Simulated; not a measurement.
# Sc2GaAs3: a trial structure relaxed

Where does this trial cell of Sc2GaAs3 go when cell and atoms are let free?

Method: DFT PBE, scalar-relativistic, plane waves, PAW.

**1. Starting point**

It takes space group P-6m2 (No. 187, hexagonal). The conventional cell has a = 4.334 Å, b = 4.334 Å, c = 8.356 Å, α = 90.00°, β = 90.00°, γ = 120.00°. Sc (site symmetry -6m2) is surrounded by 3 Sc at 2.50 Å. Ga (site symmetry -6m2) has 9 As at 2.50 to 2.76 Å in its first shell of neighbours. Around As (site symmetry 3m) lie 4 As at 2.32 to 2.76 Å and 3 Ga at 2.76 Å. As (site symmetry -6m2) has 3 Ga at 2.50 Å and 6 As at 2.76 Å in its first shell of neighbours.

Structure file:

```cif
data_structure
_symmetry_space_group_name_H-M 'P 1'
_symmetry_Int_Tables_number 1
_cell_length_a 4.3336
_cell_length_b 4.3336
_cell_length_c 8.3564
_cell_angle_alpha 90.000
_cell_angle_beta 90.000
_cell_angle_gamma 120.000
_cell_volume 135.91
loop_
_atom_site_label
_atom_site_type_symbol
_atom_site_fract_x
_atom_site_fract_y
_atom_site_fract_z
_atom_site_occupancy
Sc1 Sc 0.66667 0.33333 0.50000 1
Sc2 Sc 0.33333 0.66667 0.50000 1
Ga1 Ga 0.00000 0.00000 0.00000 1
As1 As 0.33333 0.66667 0.13876 1
As2 As 0.33333 0.66667 0.86124 1
As3 As 0.66667 0.33333 0.00000 1
```

The cell is invented: random cell by space group and Wyckoff sites (P-6m2, No. 187). The dimensions are guesses.

**2. The guess as it stands, on a coarse mesh**

input.yaml

```yaml
crystal:
  lattice:
    - [4.33364866, 0.0, 0.0]
    - [-2.16682433, 3.75304983, 0.0]
    - [0.0, 0.0, 8.35643013]
  atoms:
    - { symbol: Sc, position: [0.66666667, 0.33333333, 0.5] }
    - { symbol: Sc, position: [0.33333333, 0.66666667, 0.5] }
    - { symbol: Ga, position: [0.0, 0.0, 0.0] }
    - { symbol: As, position: [0.33333333, 0.66666667, 0.13876237] }
    - { symbol: As, position: [0.33333333, 0.66666667, 0.86123763] }
    - { symbol: As, position: [0.66666667, 0.33333333, 0.0] }
basis:
  ecutwfc: 420
kpoints:
  mp_grid: { grid: [6, 6, 2] }
hamiltonian:
  xc: pbe
scf:
  occupations: { method: gaussian, width: 0.1 }
  lower_state_search: "off"
output:
  forces: true
  stress: true
  eigenvalues: true
```

Launch:

```
$ dft run input.yaml --threads 1 --pin off --max-ram 2560MiB --backend cpu --events-out ev --progress --plain --runs-dir out
```

The log of the run, shortened:

```text
Warning: RAYON_NUM_THREADS=1 ignored (pool sized by the plan → 1); use --threads N
[...]
Pseudopotentials: kind: paw
Pseudopotential: Sc, paw, valence charge 11, recommended cutoff 420 eV (normal), Sc.paw
Pseudopotential: Ga, paw, valence charge 13, recommended cutoff 420 eV (normal), Ga.paw
Pseudopotential: As, paw, valence charge 15, recommended cutoff 420 eV (normal), As.paw
Functional definition: PBE
[...]
Crystal: 6 atoms, lattice volume = 135.912 Å³
Basis set: ecut = 420 eV, 2685 PW (Γ), exchange–correlation on 60×60×120 points (8 copies of the dense FFT grid, shifted against one another)
Bands: 48, of which v1, the nominal top of the filled ones, is band 40 counted from 1 (39 counted from 0)
[...]
SCF converged after 10 iterations
Free energy (F): -22616.217283 eV
[...]
E sigma→0 (E₀):  -22616.205272 eV
Entropy (-TS):   -0.024023 eV (-4.004 meV/atom)
Fermi energy:    9.792797 eV
[...]
--- Forces (eV/Å), atoms counted from 1 ---
  atom   1  Sc    -0.00000000     0.00000000    -0.00000000
  atom   2  Sc     0.00000000    -0.00000000     0.00000000
  atom   3  Ga     0.00000000    -0.00000000     0.00000000
  atom   4  As    -0.00000000     0.00000000     4.49292459
  atom   5  As     0.00000000     0.00000000    -4.49292459
  atom   6  As    -0.00000000    -0.00000000    -0.00000000
[...]
--- Stress (GPa, compression-positive) ---
       17.734967      -0.000000      -0.000000
        0.000000      17.734967       0.000000
       -0.000000       0.000000       3.211872
  P = ⅓ Tr σ = 12.8939 GPa (128.939 kbar)
--- Band table (eV; the first three rows and the last of 14) ---
[...]
```

Wall time 17 s (1 thread of Intel Xeon at 2.50GHz (Skylake/Cascade Lake), shared host); peak memory 0.42 GiB.

From the probe: pressure 12.9 GPa, largest force 4.49 eV/Å, gap on this mesh none (metal). A cheap, loose relaxation comes first.

(Part 1 of 4 ends here.)
